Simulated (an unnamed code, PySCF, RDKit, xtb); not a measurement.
# C4H7ClO2Si: ranking a sample of isomers

Which of a sample of isomers of C4H7ClO2Si is the most stable in the gas at 298.15 K, and what are its properties? The sample is small against all isomers, and the most stable one of this formula need not be in it.

Plan: many cheap relaxations first (GFN2-xTB), then density-functional screening, relaxation at PBE-D3(BJ)/def2-SVP, vibrations (at GFN2-xTB) and a final energy. The numbers are computed, not measured.

### 1 Drawing up candidates

Isomers were taken from a list of plausible structures; this is a sample, not all of them. That gives 14 candidates.

```
label                    SMILES     spin
 c009        C=C(C=O)O[SiH2]CCl  singlet
 c010   O=CO[C@@H]1C[Si@@H]1CCl  singlet
 c029      C[Si@@H]1OC=C(Cl)CO1  singlet
 c052       O[Si@H](CCl)OC1=CC1  singlet
 c098        O=C=C(Cl)CCO[SiH3]  singlet
 c113  C=C[C@@H]1CO[Si@H](Cl)O1  singlet
 c136   O=C1C[C@H](Cl)CO[SiH2]1  singlet
 c165    O[Si]1(O)C=CC[C@@H]1Cl  singlet
 c227      O=CC/C=C(\Cl)O[SiH3]  singlet
 c288        O=COC/C=C\[SiH2]Cl  singlet
 c382      C[Si@H](/C=C\Cl)OC=O  singlet
 c517    O=C1C[SiH2]O[C@@H]1CCl  singlet
 c761    O=C1OC[SiH2][C@@H]1CCl  singlet
 c878    C/C(C=O)=C(\Cl)O[SiH3]  singlet
```

Candidates are built by distance geometry, with a force field where one applies, in up to four conformers (letters a to d).

### 2 Search with GFN2-xTB

All 42 starts are relaxed the same way. One of them, c136a (taken from a list of plausible isomers, embedded by distance geometry and MMFF94), in full:

start.xyz reads:

```xyz
15
c136a
C     -2.319625    -1.379226    -0.930693
C     -2.483249    -0.233966     0.063006
C     -1.180490     0.165089     0.788011
C     -0.408668    -1.049946     1.449295
Cl    -0.110786     1.036362    -0.350847
O     -3.074262    -1.470410    -1.874927
O      0.066043    -2.056975     0.561712
Si    -1.009693    -2.647679    -0.586855
H     -2.907178     0.636171    -0.422093
H     -3.172546    -0.591977     0.800335
H     -1.437927     0.877701     1.583075
H     -1.077918    -1.575010     2.210548
H      0.412338    -0.646302     2.062964
H     -1.663050    -3.867517     0.054078
H     -0.224949    -3.104519    -1.749586
```

Command:

```console
$ xtb start.xyz --gfn 2 --opt
```

What it wrote, cut to the lines that bear on the results:

```text
* xtb version 6.7.1
[...]
          :  # basis functions                  51          :
[...]
          :  # electrons                        46          :
[...]
          :  Hamiltonian                  GFN2-xTB          :
[...]
          :  net charge                          0          :
          :  unpaired electrons                  0          :
[...]
   *** convergence criteria satisfied after 14 iterations ***
[...]
   *** GEOMETRY OPTIMIZATION CONVERGED AFTER 22 ITERATIONS ***
[...]
   *** convergence criteria satisfied after 3 iterations ***
[...]
         ::                     SUMMARY                     ::
         :::::::::::::::::::::::::::::::::::::::::::::::::::::
         :: total energy             -26.578827913136 Eh    ::
         :: gradient norm              0.000481180175 Eh/a0 ::
         :: HOMO-LUMO gap              2.680501994047 eV    ::
         ::.................................................::
         :: SCC energy               -26.794011943995 Eh    ::
         :: -> isotropic ES            0.058042482131 Eh    ::
         :: -> anisotropic ES          0.003543006663 Eh    ::
         :: -> anisotropic XC          0.001199058075 Eh    ::
         :: -> dispersion             -0.013415350027 Eh    ::
         :: repulsion energy           0.215184030859 Eh    ::
         :: add. restraining           0.000000000000 Eh    ::
         :: total charge               0.000000000000 e     ::
         :::::::::::::::::::::::::::::::::::::::::::::::::::::
[...]
        23        2.0000           -0.3735975             -10.1661 (HOMO)
        24                         -0.2750908              -7.4856 (LUMO)
[...]
          | TOTAL ENERGY              -26.578827913136 Eh   |
          | GRADIENT NORM               0.000481180175 Eh/α |
          | HOMO-LUMO GAP               2.680501994047 eV   |
           -------------------------------------------------
[...]
```

### 3 What the search left

42 of the 42 relaxations converged; 3 ended on a minimum already found. 39 distinct structures remain, the lowest 22 here:

```
label  start              SMILES after     spin  energy (kcal/mol)
c113d  drawn  C=C[C@@H]1CO[Si@H](Cl)O1  singlet                0.0
c113b  drawn  C=C[C@@H]1CO[Si@H](Cl)O1  singlet                0.1
c029a  drawn      C[Si@@H]1OC=C(Cl)CO1  singlet               19.4
c165a  drawn    O[Si]1(O)C=CC[C@@H]1Cl  singlet               32.6
c517a  drawn    O=C1C[SiH2]O[C@@H]1CCl  singlet               42.8
c517b  drawn    O=C1C[SiH2]O[C@@H]1CCl  singlet               44.0
c517c  drawn    O=C1C[SiH2]O[C@@H]1CCl  singlet               45.6
c136a  drawn   O=C1C[C@H](Cl)CO[SiH2]1  singlet               48.7
c136b  drawn   O=C1C[C@H](Cl)CO[SiH2]1  singlet               49.2
c878a  drawn    C/C(C=O)=C(\Cl)O[SiH3]  singlet               49.9
c878b  drawn    C/C(C=O)=C(\Cl)O[SiH3]  singlet               51.4
c227b  drawn      O=CC/C=C(\Cl)O[SiH3]  singlet               56.8
c227a  drawn      O=CC/C=C(\Cl)O[SiH3]  singlet               57.0
c227c  drawn      O=CC/C=C(\Cl)O[SiH3]  singlet               57.2
c288d  drawn        O=COC/C=C\[SiH2]Cl  singlet               61.3
c288b  drawn        O=COC/C=C\[SiH2]Cl  singlet               61.3
c288c  drawn        O=COC/C=C\[SiH2]Cl  singlet               61.5
c098a  drawn        O=C=C(Cl)CCO[SiH3]  singlet               61.8
c382d  drawn      C[Si@H](/C=C\Cl)OC=O  singlet               62.5
c098c  drawn        O=C=C(Cl)CCO[SiH3]  singlet               62.5
c382c  drawn      C[Si@H](/C=C\Cl)OC=O  singlet               63.2
c382b  drawn      C[Si@H](/C=C\Cl)OC=O  singlet               63.3
```

### 4 Second filter: single points

A choice of the minima (the low ones first, few conformers of a pattern, up to a cap) and the lowest that fell apart get a single point at r2SCAN-D4/def2-SVP on the tight-binding geometry, and one at HF/STO-3G for comparison. The lowest singlets are also tried as triplets at the same geometry (label ending in t). The first, c113d:

input.yaml reads:

```yaml
basis:
  gaussian:
    orbitals: def2-SVP
crystal:
  periodic: [false, false, false]
  atoms:
    - {symbol: C, position_ang: [-0.163372, -2.879086, 0.143853]}
    - {symbol: C, position_ang: [-1.325847, -2.568343, 0.681766]}
    - {symbol: C, position_ang: [-1.752700, -1.181277, 1.069256]}
    - {symbol: C, position_ang: [-2.860878, -0.666018, 0.106943]}
    - {symbol: Cl, position_ang: [0.593217, 0.572896, -1.639173]}
    - {symbol: O, position_ang: [-2.255726, 0.177711, -0.828994]}
    - {symbol: O, position_ang: [-0.696082, -0.258628, 1.002631]}
    - {symbol: Si, position_ang: [-0.832750, 0.757154, -0.267883]}
    - {symbol: H, position_ang: [0.594214, -2.134167, -0.030741]}
    - {symbol: H, position_ang: [0.079980, -3.890660, -0.130610]}
    - {symbol: H, position_ang: [-2.082833, -3.318365, 0.867164]}
    - {symbol: H, position_ang: [-2.125539, -1.187289, 2.100642]}
    - {symbol: H, position_ang: [-3.613316, -0.097550, 0.661316]}
    - {symbol: H, position_ang: [-3.344877, -1.486277, -0.425724]}
    - {symbol: H, position_ang: [-0.937675, 2.114448, 0.228975]}
scf:
  lower_state_search: "off"
hamiltonian:
  xc: {name: r2SCAN}
  dispersion: d4
```

Command:

```console
$ dft run input.yaml --threads 4 --pin off --max-ram 7830MiB --events-out events.jsonl --progress --plain --runs-dir runs
```

What it wrote, cut to the lines that bear on the results:

```text
Warning: RAYON_NUM_THREADS=4 ignored (pool sized by the plan → 4); use --threads N
Functional definition: r2SCAN
  name "r2SCAN"
[...]
1715 factors; their error is unknown
[...]
mean field -28740.01616217 eV, -1056.1761132770 hartree, gradient 3.6e-6 eV, S^2 0.000000; 0 other end points of the search recorded, 0 dependent functions left out
reference -28740.01617301 eV, -1056.1761136755 hartree; 39, 39 occupied and 116, 116 virtual orbitals, 1715 factors
Total energy: -28740.13678840 eV, -1056.1805462092 hartree
Checks for a lower state left out: stability, starts, cluster_reference, orbital_swaps, neighbouring_geometries, increment
```

Wall time 2.6 s (4 threads of Arm Neoverse V1, shared host).

Relative energies in kcal/mol, each column from its lowest structure that stays in one piece:

```
 label                    SMILES     spin  GFN2-xTB  HF/STO-3G  r2SCAN-D4/def2-SVP
 c113d  C=C[C@@H]1CO[Si@H](Cl)O1  singlet       0.0        0.2                 0.0
 c165a    O[Si]1(O)C=CC[C@@H]1Cl  singlet      32.6       24.7                 1.0
 c113b  C=C[C@@H]1CO[Si@H](Cl)O1  singlet       0.1        0.0                 1.1
 c029a      C[Si@@H]1OC=C(Cl)CO1  singlet      19.4       16.0                18.5
c165at    O[Si]1(O)C=CC[C@@H]1Cl  triplet         –          –                95.7
c113dt  C=C[C@@H]1CO[Si@H](Cl)O1  triplet         –          –                99.7
```

### 5 Refinement at PBE-D3(BJ)/def2-SVP

3 candidates are relaxed at PBE-D3(BJ)/def2-SVP (chosen among the lowest in one piece, one conformer a pattern). The first, c113d:

input.yaml: that of step 4 with these lines changed.

```diff
@@ -1,4 +1 @@
-basis:
-  gaussian:
-    orbitals: def2-SVP
 crystal:
@@ -21,6 +18,7 @@
     - {symbol: H, position_ang: [-0.937675, 2.114448, 0.228975]}
-scf:
-  lower_state_search: "off"
-hamiltonian:
-  xc: {name: r2SCAN}
-  dispersion: d4
+basis:
+  gaussian: {orbitals: def2-SVP}
+magnetization: {spin_polarized: false}
+hamiltonian: {xc: pbe, dispersion: d3bj}
+scf: {lower_state_search: "off"}
+relax: {f_tol: 0.006}
```

Command:

```console
$ dft run input.yaml --threads 4 --pin off --max-ram 7830MiB --events-out events.jsonl --progress --plain --runs-dir runs
```

What it wrote, cut to the lines that bear on the results:

```text
Warning: RAYON_NUM_THREADS=4 ignored (pool sized by the plan → 4); use --threads N
[...]
Functional definition: PBE
  name "PBE"
[...]
1715 factors; their error is unknown
[...]
mean field -28726.73148436 eV, -1055.6879103722 hartree, gradient 4.1e-6 eV, S^2 0.000000; 0 other end points of the search recorded, 0 dependent functions left out
[...]
reference -28726.73152129 eV, -1055.6879117294 hartree; 39, 39 occupied and 116, 116 virtual orbitals, 1715 factors
[...]
Atom 11 at    -2.177287    -1.338910     2.103740 Å, force    -0.000476     0.000217    -0.000485 eV/Å
Atom 12 at    -3.645863    -0.025010     0.810216 Å, force     0.000018    -0.000032     0.000387 eV/Å
Atom 13 at    -3.534120    -1.430575    -0.311651 Å, force    -0.000729    -0.000004     0.000478 eV/Å
Atom 14 at    -0.750781     2.170507     0.040736 Å, force     0.000287    -0.000785     0.001337 eV/Å
Dipole moment:    -0.304893    -0.135491     0.234919 e Å
Checks for a lower state left out: stability, starts, cluster_reference, orbital_swaps, neighbouring_geometries, increment
```

Run time: 21 s. Hardware: 4 threads of Arm Neoverse V1, shared host.

Energy change by step (eV): 0.0000, -0.2461, -0.2832, -0.2892, -0.3019, -0.3052, -0.3075, -0.3085, -0.3087, -0.3089, -0.3089, -0.3089.

After the run. Bond lengths: C1–C2 1.342 Å, C2–C3 1.508 Å, C3–C4 1.564 Å, C4–O6 1.430 Å, C3–O7 1.436 Å, Cl5–Si8 2.068 Å, O6–Si8 1.680 Å, O7–Si8 1.684 Å, C1–H9 1.100 Å, C1–H10 1.100 Å, C2–H11 1.105 Å, C3–H12 1.114 Å, C4–H13 1.114 Å, C4–H14 1.110 Å, Si8–H15 1.488 Å. Some angles: C1–C2–C3 125.2°, C2–C3–C4 112.7°, C2–C3–O7 112.4°, C4–C3–O7 106.7°, C3–C4–O6 108.3°, C4–O6–Si8 109.0°, C3–O7–Si8 109.2°, Cl5–Si8–O6 111.0°, Cl5–Si8–O7 114.4°, O6–Si8–O7 97.9°.

### 6 Ranking at PBE-D3(BJ)/def2-SVP

```
label     spin  r2SCAN-D4/def2-SVP (kcal/mol)  PBE-D3(BJ)/def2-SVP, relaxed (kcal/mol)  time
c113d  singlet                            0.0                                      0.0  21 s
c165a  singlet                            1.0                                      1.9  37 s
c029a  singlet                           18.5                                     18.2  28 s
```

c113d: Bond lengths: C1–C2 1.342 Å, C2–C3 1.508 Å, C3–C4 1.564 Å, C4–O6 1.430 Å, C3–O7 1.436 Å, Cl5–Si8 2.068 Å, O6–Si8 1.680 Å, O7–Si8 1.684 Å, C1–H9 1.100 Å, C1–H10 1.100 Å, C2–H11 1.105 Å, C3–H12 1.114 Å, C4–H13 1.114 Å, C4–H14 1.110 Å, Si8–H15 1.488 Å. Some angles: C1–C2–C3 125.2°, C2–C3–C4 112.7°, C2–C3–O7 112.4°, C4–C3–O7 106.7°, C3–C4–O6 108.3°, C4–O6–Si8 109.0°, C3–O7–Si8 109.2°, Cl5–Si8–O6 111.0°, Cl5–Si8–O7 114.4°, O6–Si8–O7 97.9°.

c165a: Bond lengths: C1–C2 1.354 Å, C2–C3 1.517 Å, C3–C4 1.538 Å, C4–Cl5 1.838 Å, C1–Si8 1.859 Å, C4–Si8 1.929 Å, O6–Si8 1.674 Å, O7–Si8 1.675 Å, O6–H9 0.974 Å, O7–H10 0.979 Å, C1–H11 1.100 Å, C2–H12 1.106 Å, C3–H13 1.111 Å, C3–H14 1.114 Å, C4–H15 1.105 Å. Some angles: C1–C2–C3 119.8°, C2–C1–Si8 109.3°, C2–C3–C4 110.2°, C3–C4–Cl5 110.4°, C3–C4–Si8 104.7°, Cl5–C4–Si8 106.7°, C1–Si8–C4 93.1°, C1–Si8–O6 109.9°, C1–Si8–O7 120.6°, C4–Si8–O6 115.3°.

c029a: Bond lengths: C2–C3 1.356 Å, C3–C4 1.512 Å, C3–Cl5 1.748 Å, C2–O6 1.366 Å, C4–O7 1.422 Å, C1–Si8 1.856 Å, O6–Si8 1.711 Å, O7–Si8 1.678 Å, C1–H9 1.108 Å, C1–H10 1.108 Å, C1–H11 1.109 Å, Si8–H12 1.502 Å, C2–H13 1.102 Å, C4–H14 1.114 Å, C4–H15 1.117 Å. Some angles: C2–C3–C4 126.6°, C2–C3–Cl5 119.7°, C4–C3–Cl5 113.7°, C3–C2–O6 124.8°, C3–C4–O7 113.6°, C2–O6–Si8 116.9°, C4–O7–Si8 120.8°, C1–Si8–O6 109.4°, C1–Si8–O7 110.1°, O6–Si8–O7 104.8°.

### 7 Vibrations and thermal terms

The lowest few in one piece go on as finalists. In this search the thermal terms come from GFN2-xTB at its own nearest minimum. The first, c113d:

start.xyz reads:

```xyz
15
c113d
C     -0.050761    -2.829485     0.199549
C     -1.312144    -2.553498     0.563848
C     -1.800655    -1.216503     1.062534
C     -2.950488    -0.626046     0.181498
Cl     0.599106     0.328555    -1.705216
O     -2.364763     0.209281    -0.820554
O     -0.757681    -0.229863     1.093623
Si    -0.855904     0.724147    -0.290637
H      0.731705    -2.057074     0.243812
H      0.233329    -3.831081    -0.156692
H     -2.087876    -3.339895     0.524614
H     -2.177287    -1.338910     2.103740
H     -3.645863    -0.025010     0.810216
H     -3.534120    -1.430575    -0.311651
H     -0.750781     2.170507     0.040736
```

Command:

```console
$ xtb start.xyz --gfn 2 --ohess tight
```

What it wrote, cut to the lines that bear on the results:

```text
[...]
         ::                     SUMMARY                     ::
         :::::::::::::::::::::::::::::::::::::::::::::::::::::
         :: total energy             -26.656375584546 Eh    ::
         :: gradient norm              0.000196579008 Eh/a0 ::
         :: HOMO-LUMO gap              5.416849561739 eV    ::
         ::.................................................::
         :: SCC energy               -26.900612251685 Eh    ::
         :: -> isotropic ES            0.064570369091 Eh    ::
         :: -> anisotropic ES         -0.002356743277 Eh    ::
         :: -> anisotropic XC         -0.001506608898 Eh    ::
         :: -> dispersion             -0.012822496346 Eh    ::
         :: repulsion energy           0.244236667139 Eh    ::
         :: add. restraining           0.000000000000 Eh    ::
         :: total charge              -0.000000000000 e     ::
         :::::::::::::::::::::::::::::::::::::::::::::::::::::
[...]
          | TOTAL ENERGY              -26.656375585094 Eh   |
          | TOTAL ENTHALPY            -26.540537872734 Eh   |
          | TOTAL FREE ENERGY         -26.584927612584 Eh   |
          | GRADIENT NORM               0.000195707018 Eh/α |
[...]
```

### 8 Zero-point energy and free-energy terms

As xtb prints them, at 298.15 K, with its own treatment of low modes:

```
label                    SMILES     spin  lowest mode (cm⁻¹)  zero-point (kcal/mol)  G − E (kcal/mol)
c113d  C=C[C@@H]1CO[Si@H](Cl)O1  singlet                  55                   66.6              44.8
c165a    O[Si]1(O)C=CC[C@@H]1Cl  singlet                  50                   66.1              44.0
c029a      C[Si@@H]1OC=C(Cl)CO1  singlet                  52                   65.4              43.4
```

### 9 The final energy

Single points at CCSD(T)/def2-SVP + MP2/def2-TZVPP - MP2/def2-SVP on the refined geometries decide the order.

c113d, CCSD(T)/def2-SVP:

input.yaml reads:

```yaml
crystal:
  periodic: [false, false, false]
  atoms:
    - symbol: C
      position_ang: [-0.050761, -2.829485, 0.199549]
    - symbol: C
      position_ang: [-1.312144, -2.553498, 0.563848]
    - symbol: C
      position_ang: [-1.800655, -1.216503, 1.062534]
    - symbol: C
      position_ang: [-2.950488, -0.626046, 0.181498]
    - symbol: Cl
      position_ang: [0.599106, 0.328555, -1.705216]
    - symbol: O
      position_ang: [-2.364763, 0.209281, -0.820554]
    - symbol: O
      position_ang: [-0.757681, -0.229863, 1.093623]
    - symbol: Si
      position_ang: [-0.855904, 0.724147, -0.290637]
    - symbol: H
      position_ang: [0.731705, -2.057074, 0.243812]
    - symbol: H
      position_ang: [0.233329, -3.831081, -0.156692]
    - symbol: H
      position_ang: [-2.087876, -3.339895, 0.524614]
    - symbol: H
      position_ang: [-2.177287, -1.338910, 2.103740]
    - symbol: H
      position_ang: [-3.645863, -0.025010, 0.810216]
    - symbol: H
      position_ang: [-3.534120, -1.430575, -0.311651]
    - symbol: H
      position_ang: [-0.750781, 2.170507, 0.040736]
basis:
  gaussian:
    orbitals: def2-SVP
correlation:
  method: ccsd_t
  frozen_orbitals: {Si: 5, C: 1, O: 1, Cl: 5, H: 0}
```

Command:

```console
$ dft run input.yaml --threads 4 --pin off --max-ram 7830MiB --events-out events.jsonl --progress --plain --runs-dir runs
```

What it wrote, cut to the lines that bear on the results:

```text
Warning: RAYON_NUM_THREADS=4 ignored (pool sized by the plan → 4); use --threads N
Functional definition: HF
  name "HF"
[...]
1530 factors; integrals over basis functions are off by at most 1.4e-3 eV
[...]
mean field -28662.68445948 eV, -1053.3342256205 hartree, gradient 1.8e-6 eV, S^2 0.000000; 0 other end points of the search recorded, 0 dependent functions left out; unrestricted orbitals would lower it
16 core orbitals not correlated: weight in the atoms' cores, before any rotation towards them, 1.000 or more for the frozen orbitals, at most 0.000 for the correlated occupied ones
reference -28662.68445948 eV, -1053.3342256205 hartree; 23, 23 occupied and 116, 116 virtual orbitals, 1530 factors
second order -30.54874313 eV of doubles, -0.00000000 eV of singles
cycle   1  -31.36196118 eV  change   -8.1e-1 eV  update   1.3e-1
[...]
cycle   8  -32.35114234 eV  change    5.3e-5 eV  update   4.8e-5
perturbative correction -1.00463489 eV, -0.0369196512 hartree
Total energy: -28696.04023670 eV, -1054.5600278242 hartree
```

Run time: 47 s. Hardware: 4 threads of Arm Neoverse V1, shared host; peak memory 1.5 GiB.

### 10 c113d at MP2/def2-TZVPP

input.yaml reads:

```yaml
crystal:
  periodic: [false, false, false]
  atoms:
    - {symbol: C, position_ang: [-0.050761, -2.829485, 0.199549]}
    - {symbol: C, position_ang: [-1.312144, -2.553498, 0.563848]}
    - {symbol: C, position_ang: [-1.800655, -1.216503, 1.062534]}
    - {symbol: C, position_ang: [-2.950488, -0.626046, 0.181498]}
    - {symbol: Cl, position_ang: [0.599106, 0.328555, -1.705216]}
    - {symbol: O, position_ang: [-2.364763, 0.209281, -0.820554]}
    - {symbol: O, position_ang: [-0.757681, -0.229863, 1.093623]}
    - {symbol: Si, position_ang: [-0.855904, 0.724147, -0.290637]}
    - {symbol: H, position_ang: [0.731705, -2.057074, 0.243812]}
    - {symbol: H, position_ang: [0.233329, -3.831081, -0.156692]}
    - {symbol: H, position_ang: [-2.087876, -3.339895, 0.524614]}
    - {symbol: H, position_ang: [-2.177287, -1.338910, 2.103740]}
    - {symbol: H, position_ang: [-3.645863, -0.025010, 0.810216]}
    - {symbol: H, position_ang: [-3.534120, -1.430575, -0.311651]}
    - {symbol: H, position_ang: [-0.750781, 2.170507, 0.040736]}
basis:
  gaussian:
    orbitals: def2-TZVPP
correlation:
  method: mp2
  frozen_orbitals: {Si: 5, C: 1, O: 1, Cl: 5, H: 0}
```

Command:

```console
$ dft run input.yaml --threads 4 --pin off --max-ram 7830MiB --events-out events.jsonl --progress --plain --runs-dir runs
```

What it wrote, cut to the lines that bear on the results:

```text
Warning: RAYON_NUM_THREADS=4 ignored (pool sized by the plan → 4); use --threads N
Functional definition: HF
  name "HF"
[...]
2215 factors; integrals over basis functions are off by at most 8.6e-4 eV
[...]
mean field -28679.74573011 eV, -1053.9612157516 hartree, gradient 5.4e-6 eV, S^2 0.000000; 0 other end points of the search recorded, 0 dependent functions left out
16 core orbitals not correlated: weight in the atoms' cores, before any rotation towards them, 1.000 or more for the frozen orbitals, at most 0.000 for the correlated occupied ones
reference -28679.74573011 eV, -1053.9612157516 hartree; 23, 23 occupied and 329, 329 virtual orbitals, 2215 factors
second order -38.71675629 eV of doubles, -0.00000000 eV of singles
Total energy: -28718.46248640 eV, -1055.3840303021 hartree
```

Run time: 13 s. Hardware: 4 threads of Arm Neoverse V1, shared host; peak memory 1.5 GiB.

[end of part 1 of 2]
